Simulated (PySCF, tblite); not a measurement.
# C₄H₃N₃S, a complex of two parts: infrared bands, NMR shifts, interaction energy and electronic excitations, part 2 of 3

tblite 0.8.0 and PySCF 2.14.0. Atoms count from 0, parts from 1. Earlier steps stand in the parts before.

## Step 5: Counterpoise and decomposition: PBE0-D3(BJ)/def2-SVPD

What the job is given:

```
{"job": {"kind": "inter", "xc": "PBE0", "basis": "def2-SVPD", "disp": "d3bj", "pairs": false}, "charge": 0, "multiplicity": 1, "parts": [{"atoms": "0-4", "charge": 0, "multiplicity": 1}, {"atoms": "5-10", "charge": 0, "multiplicity": 1}]}
N     -2.049767     0.072879    -0.032758
C     -1.063409    -0.491523     0.136387
S      0.376863    -1.342490     0.407170
C      1.448459    -0.264157    -0.348784
N      2.198960     0.452242    -0.840226
C     -1.802300     0.539572    -3.260706
N     -0.883821    -0.531255    -3.112488
C     -0.134678    -1.408279    -2.989033
H     -1.363901     1.309396    -3.898822
H     -2.722372     0.167188    -3.715162
H     -2.026602     0.959569    -2.277893
```

Level: PBE0-D3(BJ)/def2-SVPD interaction energy, counterpoise and uncorrected, gas phase.

What it wrote:

```text
part 1, own basis, geometry of the cluster
coarse grid: 5920 points
cycle   1  E = -583.0566071454  dE =  8.605e-01  |g| = 6.271e-01  |ddm| = 3.289e+00
cycle   2  E = -582.4772555832  dE =  5.794e-01  |g| = 1.691e+00  |ddm| = 2.476e+00
cycle   3  E = -583.1597453294  dE = -6.825e-01  |g| = 5.273e-02  |ddm| = 1.825e+00
cycle   4  E = -583.1602473330  dE = -5.020e-04  |g| = 3.579e-02  |ddm| = 1.341e-01
cycle   5  E = -583.1605662776  dE = -3.189e-04  |g| = 4.854e-03  |ddm| = 4.777e-02
cycle   6  E = -583.1605722971  dE = -6.020e-06  |g| = 1.644e-03  |ddm| = 7.979e-03
final grid: 56152 points
cycle   7  E = -583.2181092644  dE = -5.881e-06  |g| = 5.799e-03  |ddm| = 3.303e-02
cycle   8  E = -583.2181005242  dE =  8.740e-06  |g| = 8.356e-03  |ddm| = 1.788e-02
cycle   9  E = -583.2181170688  dE = -1.654e-05  |g| = 2.283e-03  |ddm| = 1.055e-02
cycle  10  E = -583.2181182256  dE = -1.157e-06  |g| = 1.374e-04  |ddm| = 2.229e-03
cycle  11  E = -583.2181182283  dE = -2.731e-09  |g| = 1.022e-04  |ddm| = 2.560e-04
cycle  12  E = -583.2181182304  dE = -2.077e-09  |g| = 3.180e-05  |ddm| = 1.244e-04
cycle  13  E = -583.2181182307  dE = -2.585e-10  |g| = 4.806e-06  |ddm| = 3.641e-05
converged SCF energy = -583.2181182307

part 2, own basis, geometry of the cluster
coarse grid: 5096 points
cycle   1  E = -132.4345552066  dE =  2.310e-01  |g| = 1.872e-01  |ddm| = 2.961e+00
cycle   2  E = -132.4327208717  dE =  1.834e-03  |g| = 2.125e-01  |ddm| = 4.991e-01
cycle   3  E = -132.4423510983  dE = -9.630e-03  |g| = 9.297e-02  |ddm| = 2.412e-01
cycle   4  E = -132.4441359555  dE = -1.785e-03  |g| = 1.547e-02  |ddm| = 7.517e-02
cycle   5  E = -132.4441911674  dE = -5.521e-05  |g| = 2.204e-03  |ddm| = 1.879e-02
cycle   6  E = -132.4441923218  dE = -1.154e-06  |g| = 8.694e-04  |ddm| = 3.417e-03
final grid: 49528 points
cycle   7  E = -132.4610640313  dE = -1.030e-05  |g| = 3.263e-03  |ddm| = 2.541e-02
cycle   8  E = -132.4610648659  dE = -8.347e-07  |g| = 2.854e-03  |ddm| = 8.153e-03
cycle   9  E = -132.4610669089  dE = -2.043e-06  |g| = 6.162e-04  |ddm| = 3.279e-03
cycle  10  E = -132.4610669982  dE = -8.929e-08  |g| = 9.919e-05  |ddm| = 5.222e-04
cycle  11  E = -132.4610669999  dE = -1.735e-09  |g| = 3.336e-05  |ddm| = 1.106e-04
cycle  12  E = -132.4610670002  dE = -2.617e-10  |g| = 2.442e-06  |ddm| = 4.075e-05
converged SCF energy = -132.4610670002

part 1, own basis, relaxed alone
coarse grid: 5920 points
cycle   1  E = -583.0571712767  dE =  8.599e-01  |g| = 6.269e-01  |ddm| = 3.287e+00
cycle   2  E = -582.4791797546  dE =  5.780e-01  |g| = 1.689e+00  |ddm| = 2.476e+00
cycle   3  E = -583.1602288080  dE = -6.810e-01  |g| = 5.234e-02  |ddm| = 1.825e+00
cycle   4  E = -583.1607241754  dE = -4.954e-04  |g| = 3.550e-02  |ddm| = 1.333e-01
cycle   5  E = -583.1610377380  dE = -3.136e-04  |g| = 4.771e-03  |ddm| = 4.740e-02
cycle   6  E = -583.1610438630  dE = -6.125e-06  |g| = 1.233e-03  |ddm| = 7.843e-03
final grid: 56152 points
cycle   7  E = -583.2181995311  dE = -6.787e-06  |g| = 5.284e-03  |ddm| = 3.104e-02
cycle   8  E = -583.2181963876  dE =  3.144e-06  |g| = 6.150e-03  |ddm| = 1.668e-02
cycle   9  E = -583.2182068825  dE = -1.049e-05  |g| = 1.409e-03  |ddm| = 9.373e-03
cycle  10  E = -583.2182073204  dE = -4.379e-07  |g| = 1.285e-04  |ddm| = 1.269e-03
cycle  11  E = -583.2182073246  dE = -4.159e-09  |g| = 4.536e-05  |ddm| = 2.350e-04
cycle  12  E = -583.2182073248  dE = -2.867e-10  |g| = 3.137e-05  |ddm| = 7.584e-05
converged SCF energy = -583.2182073248

part 2, own basis, relaxed alone
coarse grid: 5096 points
cycle   1  E = -132.4348450433  dE =  2.298e-01  |g| = 1.871e-01  |ddm| = 2.959e+00
cycle   2  E = -132.4330016387  dE =  1.843e-03  |g| = 2.125e-01  |ddm| = 4.996e-01
cycle   3  E = -132.4426248253  dE = -9.623e-03  |g| = 9.300e-02  |ddm| = 2.410e-01
cycle   4  E = -132.4444108314  dE = -1.786e-03  |g| = 1.545e-02  |ddm| = 7.508e-02
cycle   5  E = -132.4444659801  dE = -5.515e-05  |g| = 2.196e-03  |ddm| = 1.880e-02
cycle   6  E = -132.4444671264  dE = -1.146e-06  |g| = 8.681e-04  |ddm| = 3.407e-03
final grid: 49528 points
cycle   7  E = -132.4610851814  dE = -1.078e-05  |g| = 3.341e-03  |ddm| = 2.764e-02
cycle   8  E = -132.4610861007  dE = -9.192e-07  |g| = 2.892e-03  |ddm| = 8.529e-03
cycle   9  E = -132.4610882121  dE = -2.111e-06  |g| = 6.306e-04  |ddm| = 3.369e-03
cycle  10  E = -132.4610883052  dE = -9.313e-08  |g| = 9.524e-05  |ddm| = 5.271e-04
cycle  11  E = -132.4610883068  dE = -1.570e-09  |g| = 3.430e-05  |ddm| = 1.097e-04
cycle  12  E = -132.4610883070  dE = -2.765e-10  |g| = 2.434e-06  |ddm| = 4.218e-05
converged SCF energy = -132.4610883070

cluster
final grid: 105672 points
cycle   1  E = -715.6837933119  dE = -4.584e-03  |g| = 5.011e-02  |ddm| = 1.133e+00
cycle   2  E = -715.6815291929  dE =  2.264e-03  |g| = 1.129e-01  |ddm| = 1.798e-01
cycle   3  E = -715.6843722021  dE = -2.843e-03  |g| = 1.245e-02  |ddm| = 1.148e-01
cycle   4  E = -715.6844024173  dE = -3.022e-05  |g| = 5.422e-03  |ddm| = 1.759e-02
cycle   5  E = -715.6844083480  dE = -5.931e-06  |g| = 1.641e-03  |ddm| = 5.681e-03
cycle   6  E = -715.6844089678  dE = -6.198e-07  |g| = 5.678e-04  |ddm| = 2.544e-03
cycle   7  E = -715.6844090438  dE = -7.596e-08  |g| = 1.996e-04  |ddm| = 7.866e-04
cycle   8  E = -715.6844090519  dE = -8.137e-09  |g| = 5.673e-05  |ddm| = 2.247e-04
cycle   9  E = -715.6844090527  dE = -7.901e-10  |g| = 7.221e-06  |ddm| = 7.632e-05
converged SCF energy = -715.6844090527

part 1 in the basis of the cluster
final grid: 105672 points
cycle   1  E = -583.2193858960  dE = -1.268e-03  |g| = 2.679e-03  |ddm| = 8.323e-01
cycle   2  E = -583.2193888955  dE = -2.999e-06  |g| = 2.082e-03  |ddm| = 3.682e-02
cycle   3  E = -583.2193886613  dE =  2.342e-07  |g| = 2.372e-03  |ddm| = 4.809e-03
cycle   4  E = -583.2193898988  dE = -1.237e-06  |g| = 2.276e-04  |ddm| = 2.368e-03
cycle   5  E = -583.2193899125  dE = -1.369e-08  |g| = 6.029e-05  |ddm| = 4.061e-04
cycle   6  E = -583.2193899136  dE = -1.104e-09  |g| = 1.366e-05  |ddm| = 1.025e-04
cycle   7  E = -583.2193899136  dE = -1.546e-11  |g| = 1.144e-05  |ddm| = 2.509e-05
converged SCF energy = -583.2193899136

part 2 in the basis of the cluster
final grid: 105672 points
cycle   1  E = -132.4619552545  dE = -8.885e-04  |g| = 3.243e-03  |ddm| = 6.576e-01
cycle   2  E = -132.4619595514  dE = -4.297e-06  |g| = 2.041e-03  |ddm| = 3.228e-02
cycle   3  E = -132.4619603284  dE = -7.770e-07  |g| = 1.108e-03  |ddm| = 3.599e-03
cycle   4  E = -132.4619604965  dE = -1.681e-07  |g| = 5.870e-04  |ddm| = 1.335e-03
cycle   5  E = -132.4619605815  dE = -8.503e-08  |g| = 6.478e-05  |ddm| = 6.073e-04
cycle   6  E = -132.4619605825  dE = -1.047e-09  |g| = 8.028e-06  |ddm| = 7.261e-05
cycle   7  E = -132.4619605826  dE = -1.728e-11  |g| = 1.419e-06  |ddm| = 1.553e-05
converged SCF energy = -132.4619605826

Interaction energy (kcal/mol)
  counterpoise       -4.420
  uncorrected        -5.778
  dispersion part    -2.500
  deformation         0.062
  binding            -4.357

Decomposition of the uncorrected value (kcal/mol)
  electrostatic      -4.794
  Pauli               4.778
  orbital            -3.263
  dispersion         -2.500

Charge of each part in the cluster: -0.003 0.003
```

Wall time 2 min (1 thread of AMD EPYC, shared host); peak memory 0.6 GiB.

Contacts at this geometry (a selection, picked against the atoms' radii; other short pairs can be missing):

```
   atoms  distance (Å)  kind (by distance and angle)  angle (°)
H10···N0          2.41            weak hydrogen bond        134
```

The decomposition goes in steps from the parts' own densities: electrostatics between them unchanged, then the rise on making their orbitals orthogonal (called Pauli here; it holds the exchange-correlation between the parts too, so it can be small or negative at long range), then orbital relaxation, then the dispersion term. Charges of the parts share the cluster's density out in proportion to the parts' own densities.

The SCF energies in the log hold no dispersion term; the tabulated energies do.

The parts:

```
part      SMILES  deformation (kcal/mol)  HOMO alone (eV)  charge in the cluster (e)
   1     N#CSC#N                    0.05            -9.02                     -0.003
   2  [C-]#[N+]C                    0.01            -8.56                      0.003
```

## Step 6: TDDFT and polarisability: B3LYP/6-311++G**

The job, as its differences from that of step 5:

```diff
@@ -1,2 +1,2 @@
-{"job": {"kind": "inter", "xc": "PBE0", "basis": "def2-SVPD", "disp": "d3bj", "pairs": false}, "charge": 0, "multiplicity": 1, "parts": [{"atoms": "0-4", "charge": 0, "multiplicity": 1}, {"atoms": "5-10", "charge": 0, "multiplicity": 1}]}
+{"job": {"kind": "uv", "xc": "B3LYP", "basis": "6-311++G**", "nstates": 6, "ntriplets": 0, "tda": false}, "charge": 0, "multiplicity": 1, "parts": [{"atoms": "0-4", "charge": 0, "multiplicity": 1}, {"atoms": "5-10", "charge": 0, "multiplicity": 1}]}
 N     -2.049767     0.072879    -0.032758
```

With the program's defaults for keys left out, this is: TDDFT B3LYP/6-311++G**, vertical, gas phase, core orbitals frozen in the response.

What it wrote:

```text
coarse grid: 11016 points
cycle   1  E = -716.5498718882  dE =  1.128e+00  |g| = 7.080e-01  |ddm| = 3.422e+00
cycle   2  E = -715.8311321122  dE =  7.187e-01  |g| = 1.894e+00  |ddm| = 3.049e+00
cycle   3  E = -716.6651721286  dE = -8.340e-01  |g| = 1.257e-01  |ddm| = 2.213e+00
cycle   4  E = -716.6672825441  dE = -2.110e-03  |g| = 8.371e-02  |ddm| = 2.007e-01
cycle   5  E = -716.6684801880  dE = -1.198e-03  |g| = 4.418e-02  |ddm| = 8.374e-02
cycle   6  E = -716.6688692290  dE = -3.890e-04  |g| = 6.363e-03  |ddm| = 2.716e-02
cycle   7  E = -716.6688784633  dE = -9.234e-06  |g| = 2.011e-03  |ddm| = 1.070e-02
final grid: 105672 points
cycle   8  E = -716.6672341536  dE = -1.520e-05  |g| = 5.845e-03  |ddm| = 4.067e-02
cycle   9  E = -716.6672184369  dE =  1.572e-05  |g| = 1.029e-02  |ddm| = 1.223e-02
cycle  10  E = -716.6672398340  dE = -2.140e-05  |g| = 2.678e-03  |ddm| = 8.868e-03
cycle  11  E = -716.6672413446  dE = -1.511e-06  |g| = 3.424e-04  |ddm| = 2.409e-03
cycle  12  E = -716.6672413565  dE = -1.192e-08  |g| = 2.939e-04  |ddm| = 6.024e-04
cycle  13  E = -716.6672413745  dE = -1.803e-08  |g| = 6.372e-05  |ddm| = 2.340e-04
cycle  14  E = -716.6672413753  dE = -7.799e-10  |g| = 1.732e-05  |ddm| = 7.147e-05
converged SCF energy = -716.6672413753

Static polarisability (au): isotropic 75.528, principal 58.552 74.965 93.068

Singlet excitations
state   eV       nm        f      main configurations
  1   5.2343    236.9   0.00054   H->L 0.65, H-1->L 0.20, H->L+1 0.10
  2   5.3608    231.3   0.00259   H->L+1 0.61, H-1->L+1 0.23, H->L 0.10
  3   5.9136    209.7   0.00051   H-1->L 0.75, H->L 0.24
  4   5.9852    207.2   0.00025   H-1->L+1 0.71, H->L+1 0.28
  5   6.7096    184.8   0.02059   H->L+3 0.57, H-1->L+3 0.11, H-4->L+1 0.10
  6   6.7275    184.3   0.00193   H->L+2 0.76, H-1->L+2 0.17

== part 1 alone, relaxed ==
coarse grid: 5920 points
cycle   1  E = -583.7940128678  dE =  8.759e-01  |g| = 6.928e-01  |ddm| = 2.478e+00
cycle   2  E = -583.0137484102  dE =  7.803e-01  |g| = 1.950e+00  |ddm| = 2.661e+00
cycle   3  E = -583.9082701001  dE = -8.945e-01  |g| = 6.880e-02  |ddm| = 1.990e+00
cycle   4  E = -583.9085878080  dE = -3.177e-04  |g| = 5.539e-02  |ddm| = 1.216e-01
cycle   5  E = -583.9092595299  dE = -6.717e-04  |g| = 4.826e-03  |ddm| = 6.032e-02
cycle   6  E = -583.9092659743  dE = -6.444e-06  |g| = 1.048e-03  |ddm| = 9.279e-03
final grid: 56152 points
cycle   7  E = -583.9081556983  dE = -7.007e-06  |g| = 3.144e-03  |ddm| = 2.039e-02
cycle   8  E = -583.9081520871  dE =  3.611e-06  |g| = 5.107e-03  |ddm| = 5.895e-03
cycle   9  E = -583.9081570151  dE = -4.928e-06  |g| = 1.829e-03  |ddm| = 4.135e-03
cycle  10  E = -583.9081577014  dE = -6.863e-07  |g| = 3.309e-04  |ddm| = 1.763e-03
cycle  11  E = -583.9081577288  dE = -2.740e-08  |g| = 5.036e-05  |ddm| = 3.707e-04
cycle  12  E = -583.9081577290  dE = -1.857e-10  |g| = 4.076e-05  |ddm| = 6.019e-05
cycle  13  E = -583.9081577293  dE = -3.300e-10  |g| = 9.776e-06  |ddm| = 3.241e-05
converged SCF energy = -583.9081577293

Static polarisability (au): isotropic 46.879, principal 28.724 44.245 67.668

Singlet excitations
state   eV       nm        f      main configurations
  1   5.3052    233.7   0.00000   H->L 0.99
  2   5.4560    227.2   0.00228   H->L+1 0.97
  3   6.6977    185.1   0.00037   H->L+2 0.96
  4   6.8036    182.2   0.02063   H->L+3 0.66, H-1->L+1 0.17, H-2->L 0.14
  5   7.3910    167.8   0.00041   H-1->L 0.59, H-2->L+1 0.16, H->L+4 0.16
  6   7.4171    167.2   0.00000   H-3->L+1 0.89

== part 2 alone, relaxed ==
coarse grid: 5096 points
cycle   1  E = -132.7468643314  dE =  2.428e-01  |g| = 2.169e-01  |ddm| = 1.936e+00
cycle   2  E = -132.7475952488  dE = -7.309e-04  |g| = 2.090e-01  |ddm| = 4.370e-01
cycle   3  E = -132.7565440832  dE = -8.949e-03  |g| = 1.139e-01  |ddm| = 2.274e-01
cycle   4  E = -132.7590682794  dE = -2.524e-03  |g| = 2.708e-02  |ddm| = 6.371e-02
cycle   5  E = -132.7592219940  dE = -1.537e-04  |g| = 2.043e-03  |ddm| = 1.635e-02
cycle   6  E = -132.7592228721  dE = -8.780e-07  |g| = 9.212e-04  |ddm| = 2.566e-03
final grid: 49528 points
cycle   7  E = -132.7577524684  dE = -8.804e-06  |g| = 3.042e-03  |ddm| = 1.827e-02
cycle   8  E = -132.7577525164  dE = -4.799e-08  |g| = 3.000e-03  |ddm| = 4.170e-03
cycle   9  E = -132.7577545334  dE = -2.017e-06  |g| = 8.757e-04  |ddm| = 2.012e-03
cycle  10  E = -132.7577547028  dE = -1.694e-07  |g| = 9.317e-05  |ddm| = 5.261e-04
cycle  11  E = -132.7577547041  dE = -1.292e-09  |g| = 4.573e-05  |ddm| = 7.070e-05
cycle  12  E = -132.7577547046  dE = -4.441e-10  |g| = 3.517e-06  |ddm| = 3.054e-05
converged SCF energy = -132.7577547046

Static polarisability (au): isotropic 28.924, principal 23.284 23.285 40.202

Singlet excitations
state   eV       nm        f      main configurations
  1   7.2496    171.0   0.00834   H->L 0.99
  2   7.8256    158.4   0.08375   H->L+1 0.97
  3   7.8257    158.4   0.08373   H->L+2 0.97
  4   8.0137    154.7   0.00000   H-1->L+1 0.29, H-2->L+2 0.29, H-2->L+1 0.14
  5   8.1373    152.4   0.00416   H-1->L 0.95
  6   8.1376    152.4   0.00415   H-2->L 0.95
```

Run time: 85 s. Hardware: 1 thread of AMD EPYC, shared host; peak memory 0.88 GiB.

The orbitals next to the gap, with their largest atomic shares:

```
orbital     eV                      atoms
 HOMO−3  -9.59  N6 43 %, C7 30 %, C5 11 %
 HOMO−2  -9.57  N6 42 %, C7 29 %, C5 12 %
 HOMO−1  -8.72  C7 45 %, S2 19 %, N4 12 %
   HOMO  -8.47  C7 35 %, S2 33 %, N0 10 %
   LUMO  -1.94  N0 26 %, S2 26 %, C1 24 %
 LUMO+1  -1.83  S2 29 %, N4 25 %, C3 22 %
 LUMO+2  -0.73  S2 33 %, C1 19 %, C3 18 %
```

With each of the 6 states as a Gaussian band of 0.4 eV half-width at 1/e, the curve within the window shown has maxima at 231 nm (ε 130), 184 nm (ε 910) L/(mol cm). Beyond the last state computed it falls off for lack of states. The curve at chosen wavelengths:

```tsv
nm	ε (L/mol/cm)
176	488
180	776
183	899
187	862
191	652
194	463
198	257
201	157
205	88
209	65
212	64
216	75
220	94
223	108
227	123
231	129
234	125
238	112
242	92
245	76
249	55
252	41
256	27
260	16
263	11
267	6
```

Further results of this job:

```
           property  computed
  dipole moment (D)      2.09
polarisability (Å³)     11.19
 HOMO–LUMO gap (eV)      6.53
      −ε(HOMO) (eV)      8.47
```

What binding changes (parts relaxed alone, same level, their own basis):

```
part  S1 alone (eV)      f  α alone (Å³)
   1           5.31  0.000          6.95
   2           7.25  0.008          4.29
```

## Step 7: Interaction energy: minimum 2 of the search, PBE0-D3(BJ)/def2-SVPD

What the job is given:

```
{"job": {"kind": "inter", "xc": "PBE0", "basis": "def2-SVPD", "disp": "d3bj"}, "charge": 0, "multiplicity": 1, "parts": [{"atoms": "0-4", "charge": 0, "multiplicity": 1}, {"atoms": "5-10", "charge": 0, "multiplicity": 1}]}
N     -2.227709     0.958700     0.448352
C     -1.496760     0.106100     0.205191
S     -0.450391    -1.177479    -0.158047
C      1.000860    -0.265458    -0.240243
N      2.001222     0.296146    -0.305845
C     -5.204933    -2.240826    -0.717068
N     -3.828457    -2.324885    -0.389579
C     -2.704694    -2.397371    -0.115812
H     -5.482138    -1.193055    -0.844310
H     -5.390143    -2.784460    -1.645110
H     -5.795981    -2.680711     0.088090
```

Level: PBE0-D3(BJ)/def2-SVPD interaction energy, counterpoise and uncorrected, gas phase.

What it wrote:

```text
part 1, own basis, geometry of the cluster
coarse grid: 5920 points
cycle   1  E = -583.0552093104  dE =  8.401e-01  |g| = 6.317e-01  |ddm| = 3.276e+00
cycle   2  E = -582.4638260871  dE =  5.914e-01  |g| = 1.707e+00  |ddm| = 2.484e+00
cycle   3  E = -583.1599021220  dE = -6.961e-01  |g| = 5.352e-02  |ddm| = 1.835e+00
cycle   4  E = -583.1604083404  dE = -5.062e-04  |g| = 3.706e-02  |ddm| = 1.368e-01
cycle   5  E = -583.1607522661  dE = -3.439e-04  |g| = 5.310e-03  |ddm| = 4.960e-02
cycle   6  E = -583.1607584403  dE = -6.174e-06  |g| = 2.637e-03  |ddm| = 8.640e-03
final grid: 56152 points
cycle   7  E = -583.2181135900  dE = -1.430e-06  |g| = 7.557e-03  |ddm| = 3.216e-02
cycle   8  E = -583.2180805315  dE =  3.306e-05  |g| = 1.425e-02  |ddm| = 2.346e-02
cycle   9  E = -583.2181263226  dE = -4.579e-05  |g| = 2.437e-03  |ddm| = 1.506e-02
cycle  10  E = -583.2181277283  dE = -1.406e-06  |g| = 1.640e-04  |ddm| = 2.698e-03
cycle  11  E = -583.2181277296  dE = -1.310e-09  |g| = 1.566e-04  |ddm| = 2.990e-04
cycle  12  E = -583.2181277350  dE = -5.372e-09  |g| = 2.073e-05  |ddm| = 1.622e-04
cycle  13  E = -583.2181277351  dE = -1.282e-10  |g| = 4.337e-06  |ddm| = 3.278e-05
converged SCF energy = -583.2181277351

part 2, own basis, geometry of the cluster
coarse grid: 5096 points
cycle   1  E = -132.4342437559  dE =  2.355e-01  |g| = 1.880e-01  |ddm| = 2.967e+00
cycle   2  E = -132.4324323816  dE =  1.811e-03  |g| = 2.130e-01  |ddm| = 5.020e-01
cycle   3  E = -132.4421186204  dE = -9.686e-03  |g| = 9.307e-02  |ddm| = 2.424e-01
cycle   4  E = -132.4439067079  dE = -1.788e-03  |g| = 1.550e-02  |ddm| = 7.539e-02
cycle   5  E = -132.4439621107  dE = -5.540e-05  |g| = 2.201e-03  |ddm| = 1.880e-02
cycle   6  E = -132.4439632618  dE = -1.151e-06  |g| = 8.681e-04  |ddm| = 3.418e-03
final grid: 49528 points
cycle   7  E = -132.4610043193  dE = -1.069e-05  |g| = 3.245e-03  |ddm| = 2.472e-02
cycle   8  E = -132.4610051462  dE = -8.269e-07  |g| = 2.831e-03  |ddm| = 8.125e-03
cycle   9  E = -132.4610071615  dE = -2.015e-06  |g| = 5.933e-04  |ddm| = 3.256e-03
cycle  10  E = -132.4610072444  dE = -8.291e-08  |g| = 1.000e-04  |ddm| = 5.088e-04
cycle  11  E = -132.4610072462  dE = -1.751e-09  |g| = 3.424e-05  |ddm| = 1.104e-04
cycle  12  E = -132.4610072464  dE = -2.719e-10  |g| = 2.322e-06  |ddm| = 4.163e-05
converged SCF energy = -132.4610072464

part 1, own basis, relaxed alone: E = -583.2182073248 (as before)

part 2, own basis, relaxed alone: E = -132.4610883070 (as before)

cluster
final grid: 105672 points
cycle   1  E = -715.6828626360  dE = -1.918e-02  |g| = 7.957e-02  |ddm| = 1.859e+00
cycle   2  E = -715.6798582563  dE =  3.004e-03  |g| = 1.461e-01  |ddm| = 2.981e-01
cycle   3  E = -715.6844249207  dE = -4.567e-03  |g| = 2.653e-02  |ddm| = 1.483e-01
cycle   4  E = -715.6845751724  dE = -1.503e-04  |g| = 1.000e-02  |ddm| = 3.823e-02
cycle   5  E = -715.6845915823  dE = -1.641e-05  |g| = 5.088e-03  |ddm| = 1.237e-02
cycle   6  E = -715.6845977065  dE = -6.124e-06  |g| = 1.161e-03  |ddm| = 7.824e-03
cycle   7  E = -715.6845980828  dE = -3.763e-07  |g| = 2.169e-04  |ddm| = 1.968e-03
cycle   8  E = -715.6845980911  dE = -8.254e-09  |g| = 1.383e-04  |ddm| = 3.927e-04
cycle   9  E = -715.6845980951  dE = -3.974e-09  |g| = 3.707e-05  |ddm| = 1.601e-04
cycle  10  E = -715.6845980954  dE = -3.258e-10  |g| = 9.228e-06  |ddm| = 6.599e-05
converged SCF energy = -715.6845980954

part 1 in the basis of the cluster
final grid: 105672 points
cycle   1  E = -583.2196299760  dE = -1.503e-03  |g| = 2.507e-03  |ddm| = 9.948e-01
cycle   2  E = -583.2196314355  dE = -1.460e-06  |g| = 1.505e-03  |ddm| = 3.295e-02
cycle   3  E = -583.2196308179  dE =  6.177e-07  |g| = 2.265e-03  |ddm| = 3.781e-03
cycle   4  E = -583.2196319492  dE = -1.131e-06  |g| = 1.170e-04  |ddm| = 2.102e-03
cycle   5  E = -583.2196319499  dE = -7.774e-10  |g| = 1.040e-04  |ddm| = 2.144e-04
cycle   6  E = -583.2196319522  dE = -2.251e-09  |g| = 2.414e-05  |ddm| = 1.199e-04
cycle   7  E = -583.2196319523  dE = -1.271e-10  |g| = 4.218e-06  |ddm| = 3.337e-05
converged SCF energy = -583.2196319523

part 2 in the basis of the cluster
final grid: 105672 points
cycle   1  E = -132.4620244571  dE = -1.018e-03  |g| = 3.390e-03  |ddm| = 9.307e-01
cycle   2  E = -132.4620292251  dE = -4.768e-06  |g| = 2.059e-03  |ddm| = 5.122e-02
cycle   3  E = -132.4620300682  dE = -8.430e-07  |g| = 1.074e-03  |ddm| = 4.477e-03
cycle   4  E = -132.4620302182  dE = -1.500e-07  |g| = 6.027e-04  |ddm| = 1.617e-03
cycle   5  E = -132.4620303061  dE = -8.794e-08  |g| = 6.864e-05  |ddm| = 6.937e-04
cycle   6  E = -132.4620303073  dE = -1.171e-09  |g| = 7.766e-06  |ddm| = 7.098e-05
cycle   7  E = -132.4620303073  dE = -1.558e-11  |g| = 1.274e-06  |ddm| = 1.389e-05
converged SCF energy = -132.4620303073

Interaction energy (kcal/mol)
  counterpoise       -3.582
  uncorrected        -5.169
  dispersion part    -1.740
  deformation         0.095
  binding            -3.487

Decomposition of the uncorrected value (kcal/mol)
  electrostatic     -20.133
  Pauli              29.831
  orbital           -13.127
  dispersion         -1.740

Charge of each part in the cluster: -0.052 0.052
```

Wall time 2 min (1 thread of AMD EPYC, shared host); peak memory 0.61 GiB.

In short: -3.58 kcal/mol with counterpoise, basis-set superposition error 1.59.

[end of part 2 of 3]
